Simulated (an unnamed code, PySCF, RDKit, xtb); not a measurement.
# Isomers of SiNH2Br3, a sample narrowed down, part 2 of 2

Which of a sample of isomers of SiNH2Br3 is the most stable in the gas at 298.15 K, and what are its properties? The sample is small against all isomers, and the most stable one of this formula need not be in it.

xtb, the unnamed code and PySCF; isolated molecules. Earlier steps stand in the parts before.

### Step 12. Putting it together

Energies in kcal/mol from c911b; G adds the thermal terms to the CCSD(T)/def2-SVP + MP2/def2-TZVPP - MP2/def2-SVP energy.

| label | SMILES | spin | PBE0-D4/def2-SVP | HF/def2-SVP | MP2/def2-SVP | CCSD(T)/def2-SVP + MP2/def2-TZVPP - MP2/def2-SVP | G | share at equilibrium | T1 |
| --- | --- | --- | --- | --- | --- | --- | --- | --- | --- |
| c911b | N[Si](Br)(Br)Br | singlet | 0.0 | 0.0 | 0.0 | 0.0 | 0.0 | 100.0 % | 0.007 |
| c911bt | [Br].[NH2][Si]([Br])[Br] ‡ | triplet | 78.1 | 78.3 | 88.8 | 89.9 | 86.8 | < 0.1 % | 0.011 |

‡ marks the bonded skeleton alone, with all bonds drawn single: no Lewis structure was assigned that passes a check against the bond lengths.

Lowest found: c911b, `N[Si](Br)(Br)Br`, a singlet. Bond lengths: Br1–Si5 2.224 Å, Br2–Si5 2.209 Å, Br3–Si5 2.209 Å, N4–Si5 1.698 Å, N4–H6 1.014 Å, N4–H7 1.014 Å. Angles: Br1–Si5–Br2 107.1°, Br1–Si5–Br3 107.2°, Br1–Si5–N4 115.3°, Br2–Si5–Br3 111.5°, Br2–Si5–N4 107.9°, Br3–Si5–N4 107.9°, Si5–N4–H6 120.4°, Si5–N4–H7 120.4°, H6–N4–H7 113.0°.

```xyz
7

Br   -3.1871    0.4824   -2.8077
Br   -2.9895    1.0226    0.7128
Br   -0.0322    0.0542   -1.1970
N    -2.4848   -1.8488   -0.5419
Si   -2.2087   -0.2206   -0.9378
H    -2.0055   -2.5875   -1.0446
H    -3.3805   -2.1419   -0.1677
```

### Step 13. Density, orbitals and dipole (PBE0/def2-SVPD)

Input file input.yaml:

```yaml
crystal:
  periodic: [false, false, false]
  atoms:
    - {symbol: Br, position_ang: [-3.187148, 0.482365, -2.807743]}
    - {symbol: Br, position_ang: [-2.989520, 1.022627, 0.712810]}
    - {symbol: Br, position_ang: [-0.032218, 0.054172, -1.196983]}
    - {symbol: "N", position_ang: [-2.484823, -1.848828, -0.541917]}
    - {symbol: Si, position_ang: [-2.208669, -0.220563, -0.937782]}
    - {symbol: H, position_ang: [-2.005494, -2.587513, -1.044640]}
    - {symbol: H, position_ang: [-3.380479, -2.141875, -0.167652]}
basis:
  gaussian: {orbitals: def2-SVPD}
output: {forces: true, orbitals: {seedname: orbitals}}
hamiltonian: {xc: pbe0}
```

On the command line:

```
$ dft run input.yaml --threads 2 --pin off --max-ram 6090MiB --events-out events.jsonl --progress --plain --runs-dir runs
```

What it wrote, cut to the lines that bear on the results:

```text
Warning: RAYON_NUM_THREADS=2 ignored (pool sized by the plan → 2); use --threads N
Functional definition: PBE0
  name "PBE0"
[...]
1761 factors; integrals over basis functions are off by at most 8.6e-4 eV
[...]
mean field -219486.22193286 eV, -8065.9698829281 hartree, gradient 7.2e-5 eV, S^2 0.000000; 0 other end points of the search recorded, 0 dependent functions left out
[...]
reference -219486.22198029 eV, -8065.9698846711 hartree; 64, 64 occupied and 119, 119 virtual orbitals, 1761 factors
Total energy: -219486.22198029 eV, -8065.9698846711 hartree
Atom 0 at    -3.187148     0.482365    -2.807743 Å, force    -0.019651     0.017588    -0.039454 eV/Å
Atom 1 at    -2.989520     1.022627     0.712810 Å, force    -0.018658     0.033364     0.037930 eV/Å
Atom 2 at    -0.032218     0.054172    -1.196983 Å, force     0.052244     0.010349    -0.007582 eV/Å
Atom 3 at    -2.484823    -1.848828    -0.541917 Å, force    -0.071370    -0.184825    -0.018569 eV/Å
Atom 4 at    -2.208669    -0.220563    -0.937782 Å, force     0.014226     0.063972    -0.010281 eV/Å
Atom 5 at    -2.005494    -2.587513    -1.044640 Å, force    -0.040239     0.049422     0.057879 eV/Å
Atom 6 at    -3.380479    -2.141875    -0.167652 Å, force     0.083447     0.010131    -0.019924 eV/Å
Dipole moment:    -0.127103    -0.460624     0.034964 e Å
```

It took 11 s on 2 threads of Arm Neoverse V1, shared host; peak memory 0.71 GiB.

### Step 14. Electronic excitations (TD-PBE0/def2-SVPD)

An in-house driver calls PySCF's response routines at TD-PBE0/def2-SVPD; it has no typed input.

What it wrote:

```text
coarse grid: 38472 points
cycle   1  E = -8065.9206709458  dE = -2.645e+00  |g| = 4.553e-01  |ddm| = 4.140e+00
cycle   2  E = -8065.8865033313  dE =  3.417e-02  |g| = 5.741e-01  |ddm| = 1.589e+00
cycle   3  E = -8065.9687594261  dE = -8.226e-02  |g| = 7.133e-02  |ddm| = 9.198e-01
cycle   4  E = -8065.9698812760  dE = -1.122e-03  |g| = 7.319e-03  |ddm| = 1.033e-01
cycle   5  E = -8065.9698910355  dE = -9.760e-06  |g| = 4.798e-03  |ddm| = 1.975e-02
cycle   6  E = -8065.9698967448  dE = -5.709e-06  |g| = 1.112e-03  |ddm| = 7.420e-03
final grid: 72888 points
cycle   7  E = -8065.9699143421  dE =  4.121e-07  |g| = 1.707e-03  |ddm| = 3.920e-03
cycle   8  E = -8065.9699132223  dE =  1.120e-06  |g| = 2.668e-03  |ddm| = 5.596e-03
cycle   9  E = -8065.9699151231  dE = -1.901e-06  |g| = 8.754e-05  |ddm| = 3.423e-03
cycle  10  E = -8065.9699151253  dE = -2.223e-09  |g| = 3.221e-06  |ddm| = 1.254e-04
cycle  11  E = -8065.9699151253  dE =  4.366e-11  |g| = 2.614e-06  |ddm| = 8.560e-06
converged SCF energy = -8065.9699151253

Static polarisability (au): isotropic 96.712, principal 85.605 101.850 102.680

Singlet excitations
state   eV       nm        f      main configurations
  1   5.8010    213.7   0.00129   H->L 0.98
  2   5.9366    208.8   0.00114   H-1->L 0.98
  3   6.3909    194.0   0.04125   H-2->L 0.95
  4   6.7217    184.5   0.07396   H-3->L 0.91
  5   6.8211    181.8   0.02130   H-4->L 0.55, H->L+1 0.38
  6   6.8380    181.3   0.00268   H-5->L 0.78, H-6->L 0.11
  7   6.9004    179.7   0.01942   H-6->L 0.80, H-5->L 0.13
  8   6.9179    179.2   0.00739   H->L+1 0.54, H-4->L 0.39

Triplet excitations (Tamm-Dancoff, eV): 5.5022 5.5534 5.8934
```

The roots found:

| excited state | energy (eV) | strength |
| --- | --- | --- |
| 1 | 5.801 | 0.0013 |
| 2 | 5.937 | 0.0011 |
| 3 | 6.391 | 0.0413 |
| 4 | 6.722 | 0.0740 |
| 5 | 6.821 | 0.0213 |
| 6 | 6.838 | 0.0027 |
| 7 | 6.900 | 0.0194 |
| 8 | 6.918 | 0.0074 |

### Step 15. NMR shieldings (GIAO PBE0/pcSseg-1)

An in-house driver calls PySCF's response routines at GIAO PBE0/pcSseg-1; it has no typed input.

What it wrote:

```text
coarse grid: 38472 points
cycle   1  E = -8066.1089972602  dE = -3.041e+00  |g| = 1.241e+00  |ddm| = 3.007e+00
cycle   2  E = -8066.0876474448  dE =  2.135e-02  |g| = 7.880e-01  |ddm| = 9.629e-01
cycle   3  E = -8066.1588273190  dE = -7.118e-02  |g| = 3.153e-01  |ddm| = 8.020e-01
cycle   4  E = -8066.1813655651  dE = -2.254e-02  |g| = 5.399e-02  |ddm| = 2.806e-01
cycle   5  E = -8066.1816744759  dE = -3.089e-04  |g| = 6.293e-03  |ddm| = 3.544e-02
cycle   6  E = -8066.1816804045  dE = -5.929e-06  |g| = 1.504e-03  |ddm| = 7.475e-03
final grid: 72888 points
cycle   7  E = -8066.1816847226  dE =  4.984e-07  |g| = 1.976e-03  |ddm| = 3.425e-03
cycle   8  E = -8066.1816834103  dE =  1.312e-06  |g| = 2.921e-03  |ddm| = 5.179e-03
cycle   9  E = -8066.1816858183  dE = -2.408e-06  |g| = 2.011e-04  |ddm| = 3.159e-03
cycle  10  E = -8066.1816858230  dE = -4.693e-09  |g| = 1.977e-05  |ddm| = 1.686e-04
cycle  11  E = -8066.1816858230  dE = -2.547e-11  |g| = 8.048e-06  |ddm| = 2.245e-05
converged SCF energy = -8066.1816858230

GIAO shielding tensors (ppm)
atom      isotropic    diamagn.    paramagn.     s11        s22        s33       span
  0 Br    2148.382    3122.444    -974.062   1816.703   1897.280   2731.165    914.462
  1 Br    2282.314    3124.963    -842.649   1938.393   2092.378   2816.172    877.779
  2 Br    2283.952    3127.704    -843.752   1941.200   2093.360   2817.296    876.096
  3 N      199.140     315.933    -116.794    174.687    180.883    241.849     67.163
  4 Si     322.154     873.596    -551.442    300.718    319.758    345.987     45.269
  5 H       29.351      29.206       0.145     22.427     25.776     39.849     17.422
  6 H       29.358      26.046       3.312     22.444     25.754     39.876     17.432
```

Isotropic shieldings, averaged over atoms that the bond graph makes equivalent (absolute, not shifts; non-relativistic, which misses 10 ppm and more beside bromine and heavier atoms):

| atoms | shielding (ppm) |
| --- | --- |
| Br1, Br2, Br3 | 2238.2 |
| N4 | 199.1 |
| Si5 | 322.2 |
| H6, H7 | 29.35 |

### Step 16. The cation at the same geometry (PBE0/def2-SVPD)

Input file input.yaml:

```yaml
crystal:
  periodic: [false, false, false]
  atoms:
    - symbol: Br
      position_ang: [-3.187148, 0.482365, -2.807743]
    - symbol: Br
      position_ang: [-2.989520, 1.022627, 0.712810]
    - symbol: Br
      position_ang: [-0.032218, 0.054172, -1.196983]
    - symbol: N
      position_ang: [-2.484823, -1.848828, -0.541917]
    - symbol: Si
      position_ang: [-2.208669, -0.220563, -0.937782]
    - symbol: H
      position_ang: [-2.005494, -2.587513, -1.044640]
    - symbol: H
      position_ang: [-3.380479, -2.141875, -0.167652]
basis:
  gaussian:
    orbitals: def2-SVPD
total_charge: 1
magnetization:
  spin_polarized: true
  initial_magnetization: 1
hamiltonian:
  xc: pbe0
```

On the command line:

```
$ dft run input.yaml --threads 2 --pin off --max-ram 6090MiB --events-out events.jsonl --progress --plain --runs-dir runs
```

What it wrote, cut to the lines that bear on the results:

```text
Warning: RAYON_NUM_THREADS=2 ignored (pool sized by the plan → 2); use --threads N
[... 2 set-up lines as earlier in the session ...]
[...]
1761 factors; integrals over basis functions are off by at most 8.6e-4 eV
[...]
mean field -219476.20684596 eV, -8065.6018352730 hartree, gradient 9.7e-6 eV, S^2 0.758691; 8 other end points of the search recorded, 0 dependent functions left out
reference -219476.20690904 eV, -8065.6018375911 hartree; 64, 63 occupied and 119, 120 virtual orbitals, 1761 factors
Total energy: -219476.20690904 eV, -8065.6018375911 hartree
```

It took 1.7 min on 2 threads of Arm Neoverse V1, shared host; peak memory 1.2 GiB.

Difference from the parent: 10.02 eV.

### Step 17. The anion at the same geometry (PBE0/def2-SVPD)

Input file input.yaml:

```yaml
crystal:
  periodic: [false, false, false]
  atoms:
    - {symbol: Br, position_ang: [-3.187148, 0.482365, -2.807743]}
    - {symbol: Br, position_ang: [-2.989520, 1.022627, 0.712810]}
    - {symbol: Br, position_ang: [-0.032218, 0.054172, -1.196983]}
    - {symbol: "N", position_ang: [-2.484823, -1.848828, -0.541917]}
    - {symbol: Si, position_ang: [-2.208669, -0.220563, -0.937782]}
    - {symbol: H, position_ang: [-2.005494, -2.587513, -1.044640]}
    - {symbol: H, position_ang: [-3.380479, -2.141875, -0.167652]}
basis:
  gaussian: {orbitals: def2-SVPD}
magnetization: {spin_polarized: true, initial_magnetization: 1}
total_charge: -1
hamiltonian: {xc: {name: PBE0}}
scf: {lower_state_search: "off"}
```

On the command line:

```
$ dft run input.yaml --threads 2 --pin off --max-ram 6090MiB --events-out events.jsonl --progress --plain --runs-dir runs
```

What it wrote, cut to the lines that bear on the results:

```text
Warning: RAYON_NUM_THREADS=2 ignored (pool sized by the plan → 2); use --threads N
[... 2 set-up lines as earlier in the session ...]
[...]
1761 factors; integrals over basis functions are off by at most 8.6e-4 eV
[...]
mean field -219485.90898785 eV, -8065.9583824110 hartree, gradient 9.8e-6 eV, S^2 0.752103; 0 other end points of the search recorded, 0 dependent functions left out
reference -219485.90902234 eV, -8065.9583836784 hartree; 65, 64 occupied and 118, 119 virtual orbitals, 1761 factors
Total energy: -219485.90902234 eV, -8065.9583836784 hartree
Checks for a lower state left out: stability, starts, cluster_reference, orbital_swaps, neighbouring_geometries, increment
```

Run time: 14 s. Hardware: 2 threads of Arm Neoverse V1, shared host; peak memory 0.8 GiB.

Parent less the species with the added electron: -0.31 eV. The extra electron isn't bound at this geometry, so the number measures the basis, not the molecule.

### Step 18. The triplet at the same geometry (PBE0/def2-SVPD)

Input file input.yaml:

```yaml
crystal:
  periodic: [false, false, false]
  atoms:
    - {symbol: Br, position_ang: [-3.187148, 0.482365, -2.807743]}
    - {symbol: Br, position_ang: [-2.989520, 1.022627, 0.712810]}
    - {symbol: Br, position_ang: [-0.032218, 0.054172, -1.196983]}
    - {symbol: N, position_ang: [-2.484823, -1.848828, -0.541917]}
    - {symbol: Si, position_ang: [-2.208669, -0.220563, -0.937782]}
    - {symbol: H, position_ang: [-2.005494, -2.587513, -1.044640]}
    - {symbol: H, position_ang: [-3.380479, -2.141875, -0.167652]}
basis:
  gaussian: {orbitals: def2-SVPD}
magnetization: {spin_polarized: true, initial_magnetization: 2}
hamiltonian: {xc: pbe0}
```

On the command line:

```
$ dft run input.yaml --threads 2 --pin off --max-ram 6090MiB --events-out events.jsonl --progress --plain --runs-dir runs
```

What it wrote, cut to the lines that bear on the results:

```text
Warning: RAYON_NUM_THREADS=2 ignored (pool sized by the plan → 2); use --threads N
[... 2 set-up lines as earlier in the session ...]
[...]
1761 factors; integrals over basis functions are off by at most 8.6e-4 eV
[...]
mean field -219480.53789373 eV, -8065.7609983426 hartree, gradient 3.2e-6 eV, S^2 2.007393; 8 other end points of the search recorded, 0 dependent functions left out
reference -219480.53793430 eV, -8065.7609998335 hartree; 65, 63 occupied and 118, 120 virtual orbitals, 1761 factors
Total energy: -219480.53793430 eV, -8065.7609998335 hartree
```

Run time: 2.8 min. Hardware: 2 threads of Arm Neoverse V1, shared host; peak memory 1.3 GiB.

It lies 5.68 eV above the singlet.

### Step 19. Results

The summary covers parts 1 to 2.

```
                                           quantity                                                                  value
                             lowest structure found                                               N[Si](Br)(Br)Br, singlet
                                      next finalist         [Br].[NH2][Si]([Br])[Br] ‡, triplet, 86.8 kcal/mol higher in G
          share at equilibrium, among the finalists                                                                100.0 %
                                             funnel  2 starts, 1 minima at GFN2-xTB, 2 screening runs, 2 relaxed, 2 ranked
                     dipole moment (PBE0/def2-SVPD)                                                                 2.30 D
                       HOMO energy (PBE0/def2-SVPD)                                                               -8.18 eV
                       LUMO energy (PBE0/def2-SVPD)                                                               -1.11 eV
                     HOMO–LUMO gap (PBE0/def2-SVPD)                                                                7.07 eV
              lowest excitation (TD-PBE0/def2-SVPD)                                                    5.80 eV (f = 0.001)
       strongest of the states computed, same level                                                    6.72 eV (f = 0.074)
lowest triplet excitation, same level, Tamm-Dancoff                                                                5.50 eV
                         vertical ionisation energy                                                               10.02 eV
                         vertical electron affinity                     -0.31 eV (unbound: the value depends on the basis)
                      vertical triplet less singlet                                                               +5.68 eV
```

**Reading.** `N[Si](Br)(Br)Br` comes out lowest. Among the finalists first place is clear (86.8 kcal/mol); structures outside the list aren't covered. Lowest found is not proven lowest: the search is finite, and each finalist counts with one conformer. Only 1 drawn pattern was tried, so whole families of isomers are missing, and the result ranks this sample alone.

‡ marks the bonded skeleton alone, with all bonds drawn single: no Lewis structure was assigned that passes a check against the bond lengths.
